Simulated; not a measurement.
# SrMg3: a trial structure relaxed, part 2 of 2

Where does SrMg3 go from the start given, A15 type (Pm-3n, No. 223)?

DFT PBE, scalar-relativistic, plane waves, PAW.

### 4 Variant: xc_grid 3

input.yaml reads:

```yaml
crystal:
  lattice:
    - [6.140913809, 0.0, 0.0]
    - [0.0, 6.140913809, 0.0]
    - [0.0, 0.0, 6.140913809]
  atoms:
    - { symbol: Sr, position: [0.0, 0.0, 0.0] }
    - { symbol: Sr, position: [0.5, 0.5, 0.5] }
    - { symbol: Mg, position: [0.0, 0.5, 0.25] }
    - { symbol: Mg, position: [0.0, 0.5, 0.75] }
    - { symbol: Mg, position: [0.25, 0.0, 0.5] }
    - { symbol: Mg, position: [0.75, 0.0, 0.5] }
    - { symbol: Mg, position: [0.5, 0.75, 0.0] }
    - { symbol: Mg, position: [0.5, 0.25, 0.0] }
basis:
  ecutwfc: 420
  xc_grid: 3
kpoints:
  mp_grid: { grid: [6, 6, 6] }
hamiltonian:
  xc: pbe
scf:
  occupations: { method: gaussian, width: 0.1 }
output:
  forces: true
  eigenvalues: true
  stress: true
relax:
  adjacent_minimum: "off"
  f_tol: 0.01
  max_steps: 80
  cell: { stress_tol: 0.05 }
```

The run is started by

```bash
dft run input.yaml --threads 1 --pin off --max-ram 2560MiB --backend cpu --events-out ev --progress --plain --runs-dir out
```

What it wrote, cut to the lines that bear on the results:

```text
Warning: RAYON_NUM_THREADS=1 ignored (pool sized by the plan → 1); use --threads N
[...]
Pseudopotentials: kind: paw
Pseudopotential: Sr, paw, valence charge 10, recommended cutoff 420 eV (normal), Sr.paw
Pseudopotential: Mg, paw, valence charge 10, recommended cutoff 420 eV (normal), Mg.paw
Functional definition: PBE
[...]
Crystal: 8 atoms, lattice volume = 231.579 Å³
Basis set: ecut = 420 eV, 4553 PW (Γ), exchange–correlation on 135×135×135 points (27 copies of the dense FFT grid, shifted against one another)
Bands: 48, of which v1, the nominal top of the filled ones, is band 40 counted from 1 (39 counted from 0)
Symmetry: 48 space group operations
Space group: Pm-3n (ITA 223), of the structure as read, at distance tolerance 6.1e-5 Å
k-points: 20 of 216
[...]
SCF iter   1: F=—  HF=-18630.465129 eV  |F-HF|=—  |Δ(HF+E_count)|=         —  Δρ=1.52e-3  dr2=9.69e-3  ethr=1.77e-3  ⟨swp⟩=10.6  Hψ=5012  notcnv=0
[...]
  cell:  # Å, volume = 244.2882 Å³
    - [6.2512593802486265, -4.81482486096809e-34, 3.851859888774472e-34]
    - [-4.81482486096809e-34, 6.2512593802486265, -6.419766481290786e-35]
    - [3.851859888774472e-34, -6.419766481290786e-35, 6.2512593802486265]
  atoms:
    - { symbol: Sr, position: [4.886061923262073e-35, -5.8804255490993566e-36, 7.432204513445024e-36] }
    - { symbol: Sr, position: [0.49999999999999994, 0.49999999999999994, 0.49999999999999994] }
    - { symbol: Mg, position: [-6.58076789748168e-35, 0.49999999999999994, 0.24999999999999997] }
    - { symbol: Mg, position: [-1.1807812830014447e-34, 0.49999999999999994, 0.75] }
    - { symbol: Mg, position: [0.24999999999999997, 1.3786331009555166e-34, 0.49999999999999994] }
    - { symbol: Mg, position: [0.75, 2.1104193915101037e-34, 0.49999999999999994] }
    - { symbol: Mg, position: [0.49999999999999994, 0.75, -2.981049063085093e-35] }
    - { symbol: Mg, position: [0.49999999999999994, 0.24999999999999997, 1.2005868829411187e-35] }
```

Run time: 45 s. Hardware: 1 thread of Arm Neoverse V2, shared host; peak memory 0.57 GiB.

```
    run     ending  energy change  pressure (GPa)  gap (eV)  force (eV/Å)  cycles  time
 step 3  converged              0             0.0      0.00          0.00       -  53 s
variant  converged   0.0 meV/atom             0.0      0.00          0.00       -  45 s
```

Changing the numerical grids leaves the energy as it was (0.0 meV/atom).

### 5 Results

The summary covers parts 1 to 2. Changes of volume or cell count from the first structure of part 1.

Formation energies count from the elements, computed with the same settings in runs not shown here.

```
                          quantity                                                                      value
                              cell  a = 6.251 Å, b = 6.251 Å, c = 6.251 Å, α = 90.00°, β = 90.00°, γ = 90.00°
                       space group                                                            Pm-3n (No. 223)
                            volume                                                              30.54 Å³/atom
                   gap on the mesh                                                               none (metal)
formation energy from the elements                                                             +0.093 eV/atom
```

The space group stayed Pm-3n, and from the first guess the volume went from 28.95 to 30.54 Å³/atom. The formation energy of +0.09 eV/atom is positive, so the elements lie lower than this structure; another structure of the compound can lie lower.
